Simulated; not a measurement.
# Ru3W: from a guess to a relaxed structure

Aim: relax a trial structure of Ru3W and see where it ends.

Computed with an electronic-structure code (DFT PBE, scalar-relativistic, plane waves, PAW, unless a step's input says otherwise).

### 1 The starting structure

The structure is trigonal, space group P3m1 (No. 156). Conventional cell: a = 4.010 Å, b = 4.010 Å, c = 4.228 Å, α = 90.00°, β = 90.00°, γ = 120.00°. Ru (site symmetry 3m) is surrounded by 1 Ru at 1.88 Å. Around Ru (site symmetry 3m) lie 3 Ru at 2.32 Å. Around W (site symmetry 3m) lie 3 Ru at 2.33 Å.

As a file:

```
CELL_PARAMETERS angstrom
4.01022 0.00000 0.00000
-2.00511 3.47296 0.00000
0.00000 0.00000 4.22839
ATOMIC_POSITIONS crystal
Ru 0.33333 0.66667 0.13114
Ru 0.66667 0.33333 0.09062
Ru 0.33333 0.66667 0.68546
W 0.00000 0.00000 0.62617
```

A structure generator made this guess: random cell by space group and Wyckoff sites (P3m1, No. 156). The dimensions are guesses.

### 2 The guess as it stands, on a coarse mesh

Input file input.yaml:

```yaml
crystal:
  lattice:
    - [4.01022427, 0.0, 0.0]
    - [-2.00511213, 3.47295609, 0.0]
    - [0.0, 0.0, 4.22839163]
  atoms:
    - { symbol: Ru, position: [0.33333333, 0.66666667, 0.13114187] }
    - { symbol: Ru, position: [0.66666667, 0.33333333, 0.09062102] }
    - { symbol: Ru, position: [0.33333333, 0.66666667, 0.68546124] }
    - { symbol: W, position: [0.0, 0.0, 0.62617191] }
basis:
  ecutwfc: 420
kpoints:
  mp_grid: { grid: [6, 6, 4] }
hamiltonian:
  xc: pbe
scf:
  occupations: { method: gaussian, width: 0.1 }
  lower_state_search: "off"
output:
  forces: true
  stress: true
  eigenvalues: true
```

Started as:

```console
$ dft run input.yaml --threads 1 --pin off --max-ram 2560MiB --backend cpu --events-out ev --progress --plain --runs-dir out
```

Log (excerpt; [...] marks lines left out):

```text
Warning: RAYON_NUM_THREADS=1 ignored (pool sized by the plan → 1); use --threads N
[...]
Pseudopotentials: kind: paw
Pseudopotential: Ru, paw, valence charge 16, recommended cutoff 420 eV (normal), Ru.paw
Pseudopotential: W, paw, valence charge 14, recommended cutoff 420 eV (normal), W.paw
Functional definition: PBE
[...]
Crystal: 4 atoms, lattice volume = 58.890 Å³
Basis set: ecut = 420 eV, 1143 PW (Γ), exchange–correlation on 54×54×60 points (8 copies of the dense FFT grid, shifted against one another)
Bands: 38, of which v1, the nominal top of the filled ones, is band 31 counted from 1 (30 counted from 0)
Symmetry: 6 space group operations
Space group: P3m1 (ITA 156), of the structure as read, at distance tolerance 3.9e-5 Å
[...]
SCF converged after 7 iterations
Free energy (F): -28011.578099 eV
[...]
E sigma→0 (E₀):  -28011.568619 eV
Entropy (-TS):   -0.018959 eV (-4.740 meV/atom)
Fermi energy:    22.540362 eV
[...]
--- Forces (eV/Å), atoms counted from 1 ---
  atom   1  Ru    -0.00000000     0.00000000    15.38970912
  atom   2  Ru    -0.00000000     0.00000000     1.14165539
  atom   3  Ru     0.00000000     0.00000000   -14.06973437
  atom   4  W      0.00000000    -0.00000000    -2.46170085
[...]
--- Stress (GPa, compression-positive) ---
       59.737324      -0.000000      -0.000000
       -0.000000      59.737324       0.000000
       -0.000000       0.000000     111.315042
  P = ⅓ Tr σ = 76.9299 GPa (769.299 kbar)
--- Band table (eV; the first three rows and the last of 24) ---
[...]
```

Wall time 2.6 s (1 thread of Intel Xeon Platinum 8488C (Sapphire Rapids), shared host); peak memory 0.38 GiB.

From the probe: pressure 76.9 GPa, largest force 15.39 eV/Å, gap on this mesh none (metal). A guess like this is first relaxed loosely on the coarse mesh.

[end of part 1 of 3]
